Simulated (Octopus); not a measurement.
# A workflow on InClF2 (SMILES [F][In]([F])[Cl])

Wanted: energy and forces (PBE), then energy and gradient (PBE), then energy and forces (PBE), then energy and gradient (PBE), then energy and forces (PBE) of InClF2. The setting varied is the grid spacing. 

Program for the calculation: Octopus 16.4.

3 further runs of the same task are left out: 1 that didn't finish, 2 set aside as unsound or not needed.

## Step 1: Starting point

The species is InClF2 (4 atoms), meant as a singlet with charge 0. As SMILES, `[F][In]([F])[Cl]`. Geometry: relaxed at PBE0-D4/def2-TZVP.

Bond lengths: F1–In2 1.923 Å, In2–F3 1.923 Å, In2–Cl4 2.277 Å. Angles: F1–In2–F3 114.8°, F1–In2–Cl4 122.6°, F3–In2–Cl4 122.6°.

## Step 2: Energy and forces at PBE (scalar, in the pseudopotentials, hgh_lda potentials, box margin 4 angstrom, extra states 0, grid spacing 0.156 angstrom, mix field default) (run 4)

Command:

```bash
$ OMP_NUM_THREADS=1 octopus > gs.log
```

What it wrote:

```text
Version                : 16.4
************************** Calculation Mode **************************
Input: [CalculationMode = gs]
Input: [SpinComponents = unpolarized]
******************************* Space ********************************
Octopus will run in 3 dimension(s).
Octopus will treat the system as periodic in 0 dimension(s).
Input: [AllElectronType = no]
Input: [PseudopotentialSet = hgh_lda]
Reading Coordinates from Coordinates block
****************************** Species *******************************
  Species 'F'
    type             : pseudopotential
    file format      : HGH
    valence charge   : 7.0
    atomic number    :   9
    form on file     : kleinman-bylander
    lmax             : 1
    llocal           : -1
    projectors per l : 3
    total projectors : 6
    application form : kleinman-bylander
    orbitals         :  4
    bound orbitals   :  4
  Species 'In'
    type             : pseudopotential
    file format      : HGH
    valence charge   : 3.0
    atomic number    :  49
    form on file     : kleinman-bylander
    lmax             : 2
    llocal           : -1
    projectors per l : 3
    total projectors : 9
    application form : kleinman-bylander
    orbitals         :  4
    bound orbitals   :  4
  Species 'Cl'
    type             : pseudopotential
    file format      : HGH
    valence charge   : 7.0
    atomic number    :  17
    form on file     : kleinman-bylander
    lmax             : 1
    llocal           : -1
    projectors per l : 3
    total projectors : 6
    application form : kleinman-bylander
    orbitals         :  4
    bound orbitals   :  4
***************************** Symmetries *****************************
Symmetry elements :
Symmetry group    : C1
Input: [CurvMethod = curv_affine]
Input: [DerivativesStencil = stencil_star]
Input: [SmearingFunction = semiconducting]
Input: [SymmetrizeDensity = no]
******************************* States *******************************
Total electronic charge  =       24.000
Number of states         =       12
States block-size        =        4
************************** Parallelization ***************************
Info: Octopus will run in *serial*
******************************** Grid ********************************
Simulation Box:
  Type = minimum
  Radius  [A] =   4.000
Main mesh:
  Spacing [A] = ( 0.156, 0.156, 0.156)    volume/point [A^3] =      0.00380
  # inner mesh =     147450
  # total mesh =     201059
  Grid Cutoff [eV] =  1545.159954    Grid Cutoff [Ry] =   113.567172
Input: [StatesPack = yes]
** Warning:
**   The XCFunctional that you selected does not match the one used
**   to generate the pseudopotentials.
Input: [StatesOrthogonalization = cholesky_serial]
**************************** Theory Level ****************************
Input: [TheoryLevel = kohn_sham]
Exchange-correlation:
  Exchange
    Perdew, Burke & Ernzerhof (GGA)
  Correlation
    Perdew, Burke & Ernzerhof (GGA)
****************************** Hartree *******************************
Input: [DressedOrbitals = no]
The chosen Poisson solver is 'interpolating scaling functions'
Input: [FilterPotentials = filter_TS]
Info: Pseudopotential for F
  Radii for localized parts:
    local part     =  0.5 A
    non-local part =  0.6 A
    orbitals       =  3.5 A
Info: Pseudopotential for In
  Radii for localized parts:
    local part     =  1.3 A
    non-local part =  3.0 A
    orbitals       =  6.9 A
Info: Pseudopotential for Cl
  Radii for localized parts:
    local part     =  0.9 A
    non-local part =  1.1 A
    orbitals       =  4.2 A
Input: [RelativisticCorrection = non_relativistic]
Input: [DFTULevel = dft_u_none]
Input: [MagneticConstrain = 0]
****************** Approximate memory requirements *******************
Mesh
  global  :       1.5 MiB
  local   :       6.1 MiB
  total   :       7.7 MiB
States
  real    :      18.4 MiB (par_kpoints + par_states + par_domains)
  complex :      36.8 MiB (par_kpoints + par_states + par_domains)
Info: Generating external potential
      done.
Input: [InteractionTiming = timing_exact]
Info: Octopus initialization completed.
Info: Starting calculation mode.
Info: Allocating ground state wave-functions
      Block       1 contains       4 states:       1 -       4
      Block       2 contains       4 states:       5 -       8
      Block       3 contains       4 states:       9 -      12
Info: Ground-state allocation done.
Info: Could not find 'restart/gs' directory for restart.
Info: No restart information will be read.
** Warning:
**   Unable to read wavefunctions.
**   Starting from scratch!
**************************** Eigensolver *****************************
Input: [Eigensolver = cg]
Input: [Preconditioner = pre_filter]
Input: [PreconditionerFilterFactor = 0.5000]
Input: [SubspaceDiagonalization = standard]
Input: [MixField = potential] (what to mix during SCF cycles)
Input: [MixingScheme = broyden]
Info: Mixing uses    4 steps and restarts after   20 steps.
Input: [LCAOStart = lcao_states]
Input: [LCAOScaleFactor = 1.000]
Input: [LCAOMaximumOrbitalRadius = 10.58 A]
Info: Double-precision storage for     4 extra orbitals will be allocated.
Info: Unnormalized total charge =     23.987677
Info: Renormalized total charge =     24.000000
Info: Setting up Hamiltonian.
Info: Performing initial LCAO calculation with     16 orbitals.
Info: Getting Hamiltonian matrix elements.
Eigenvalues [eV]
 #st  Spin   Eigenvalue      Occupation
   1   --   -33.016855       2.000000
   2   --   -32.181183       2.000000
   3   --   -21.876447       2.000000
   4   --   -14.931427       2.000000
   5   --   -14.684347       2.000000
   6   --   -14.298836       2.000000
   7   --   -12.353493       2.000000
   8   --   -11.594407       2.000000
   9   --   -11.046764       2.000000
  10   --   -10.781113       2.000000
  11   --    -9.480538       2.000000
  12   --    -9.459550       2.000000
Info: Ground-state restart information will be written to 'restart/gs'.
Info: SCF using real wavefunctions.
Info: Starting SCF iteration.
*********************** SCF CYCLE ITER #    1 ************************
 etot  = -1.96501653E+03 abs_ev   =  9.22E+00 rel_ev   =  2.30E-02
 ediff =        7.22E+01 abs_dens =  3.46E+00 rel_dens =  1.44E-01
Converged eigenvectors: 0
#  State  Eigenvalue [eV]  Occupation    Error
      1      -33.754377    2.000000   ( 9.7E-02)
      2      -32.767642    2.000000   ( 9.2E-02)
      3      -21.926173    2.000000   ( 2.3E-02)
      4      -15.907922    2.000000   ( 1.3E-01)
      5      -15.331238    2.000000   ( 1.1E-01)
      6      -14.963605    2.000000   ( 1.1E-01)
      7      -12.611214    2.000000   ( 6.6E-02)
      8      -11.760917    2.000000   ( 5.2E-02)
      9      -11.245803    2.000000   ( 5.1E-02)
     10      -10.991129    2.000000   ( 4.7E-02)
     11       -9.543767    2.000000   ( 2.3E-02)
     12       -9.513124    2.000000   ( 2.0E-02)
                                                                     ^
*********************** SCF CYCLE ITER #    2 ************************
 etot  = -1.84530416E+03 abs_ev   =  4.92E+01 rel_ev   =  1.40E-01
 ediff =        4.40E+00 abs_dens =  1.61E+00 rel_dens =  6.69E-02
Converged eigenvectors: 0
#  State  Eigenvalue [eV]  Occupation    Error
      1      -30.858439    2.000000   ( 2.4E-02)
      2      -29.357399    2.000000   ( 2.3E-02)
      3      -21.487826    2.000000   ( 7.6E-03)
      4      -13.014067    2.000000   ( 3.6E-02)
      5      -12.446643    2.000000   ( 2.8E-02)
      6      -12.119867    2.000000   ( 2.8E-02)
      7      -10.811761    2.000000   ( 4.4E-02)
      8      -10.049781    2.000000   ( 3.3E-02)
      9       -9.242091    2.000000   ( 5.0E-02)
     10       -9.092853    2.000000   ( 3.3E-02)
     11       -8.973920    2.000000   ( 4.8E-02)
     12       -8.252340    2.000000   ( 4.5E-02)
                                                                     ^
[eigenvalue tables of the cycles between left out]
*********************** SCF CYCLE ITER #    3 ************************
 etot  = -1.79389038E+03 abs_ev   =  1.74E+01 rel_ev   =  5.20E-02
 ediff =        1.89E+00 abs_dens =  7.02E-01 rel_dens =  2.93E-02
*********************** SCF CYCLE ITER #    4 ************************
 etot  = -1.80794694E+03 abs_ev   =  3.64E+00 rel_ev   =  1.08E-02
 ediff =        5.17E-01 abs_dens =  2.40E-01 rel_dens =  9.98E-03
*********************** SCF CYCLE ITER #    5 ************************
 etot  = -1.80377266E+03 abs_ev   =  2.99E+00 rel_ev   =  8.93E-03
 ediff =        1.53E-01 abs_dens =  6.50E-02 rel_dens =  2.71E-03
*********************** SCF CYCLE ITER #    6 ************************
 etot  = -1.80023660E+03 abs_ev   =  1.12E+00 rel_ev   =  3.35E-03
 ediff =        1.30E-01 abs_dens =  5.82E-02 rel_dens =  2.43E-03
*********************** SCF CYCLE ITER #    7 ************************
 etot  = -1.80129326E+03 abs_ev   =  3.24E-01 rel_ev   =  9.70E-04
 ediff =        3.88E-02 abs_dens =  1.57E-02 rel_dens =  6.55E-04
*********************** SCF CYCLE ITER #    8 ************************
 etot  = -1.80139094E+03 abs_ev   =  3.15E-02 rel_ev   =  9.45E-05
 ediff =        3.59E-03 abs_dens =  4.53E-03 rel_dens =  1.89E-04
*********************** SCF CYCLE ITER #    9 ************************
 etot  = -1.80138303E+03 abs_ev   =  1.19E-02 rel_ev   =  3.56E-05
 ediff =        2.91E-04 abs_dens =  1.81E-03 rel_dens =  7.55E-05
*********************** SCF CYCLE ITER #   10 ************************
 etot  = -1.80138853E+03 abs_ev   =  6.80E-03 rel_ev   =  2.04E-05
 ediff =        2.02E-04 abs_dens =  4.97E-04 rel_dens =  2.07E-05
*********************** SCF CYCLE ITER #   11 ************************
 etot  = -1.80139385E+03 abs_ev   =  7.48E-03 rel_ev   =  2.24E-05
 ediff =        1.95E-04 abs_dens =  4.05E-04 rel_dens =  1.69E-05
*********************** SCF CYCLE ITER #   12 ************************
 etot  = -1.80140151E+03 abs_ev   =  4.63E-03 rel_ev   =  1.39E-05
 ediff =        2.81E-04 abs_dens =  2.58E-04 rel_dens =  1.07E-05
*********************** SCF CYCLE ITER #   13 ************************
 etot  = -1.80140005E+03 abs_ev   =  6.49E-04 rel_ev   =  1.94E-06
 ediff =        5.37E-05 abs_dens =  1.14E-04 rel_dens =  4.77E-06
*********************** SCF CYCLE ITER #   14 ************************
 etot  = -1.80139974E+03 abs_ev   =  3.78E-04 rel_ev   =  1.13E-06
 ediff =        1.11E-05 abs_dens =  1.91E-05 rel_dens =  7.95E-07
Converged eigenvectors: 0
#  State  Eigenvalue [eV]  Occupation    Error
      1      -29.992295    2.000000   ( 5.2E-07)
      2      -28.214396    2.000000   ( 2.3E-06)
      3      -21.000051    2.000000   ( 5.8E-07)
      4      -12.429363    2.000000   ( 1.2E-06)
      5      -11.369168    2.000000   ( 2.2E-06)
      6      -11.264517    2.000000   ( 1.4E-06)
      7      -10.340954    2.000000   ( 6.2E-07)
      8       -9.416765    2.000000   ( 9.7E-07)
      9       -8.780776    2.000000   ( 8.8E-07)
     10       -8.586788    2.000000   ( 7.2E-07)
     11       -8.258473    2.000000   ( 7.5E-07)
     12       -7.320645    2.000000   ( 6.8E-07)
                                                                     ^
*********************** SCF CYCLE ITER #   15 ************************
 etot  = -1.80139952E+03 abs_ev   =  2.58E-04 rel_ev   =  7.72E-07
 ediff =        8.03E-06 abs_dens =  1.61E-05 rel_dens =  6.72E-07
Converged eigenvectors: 0
#  State  Eigenvalue [eV]  Occupation    Error
      1      -29.992315    2.000000   ( 4.6E-07)
      2      -28.214352    2.000000   ( 1.6E-06)
      3      -21.000042    2.000000   ( 2.7E-07)
      4      -12.429355    2.000000   ( 2.1E-06)
      5      -11.369136    2.000000   ( 2.0E-06)
      6      -11.264503    2.000000   ( 1.8E-06)
      7      -10.340938    2.000000   ( 2.3E-07)
      8       -9.416774    2.000000   ( 4.5E-07)
      9       -8.780770    2.000000   ( 3.7E-07)
     10       -8.586781    2.000000   ( 3.0E-07)
     11       -8.258484    2.000000   ( 7.1E-07)
     12       -7.320610    2.000000   ( 3.7E-07)
                                                                     ^
Info: SCF converged in   15 iterations
** Warning:
**   Some of the states are not fully converged!
Info: Number of matrix-vector products:       3347
Octopus emitted 3 warnings.
```

It took 35 s on 1 thread of Arm Neoverse V1, shared host; peak memory 0.16 GiB.

(Part 1 of 4 ends here.)
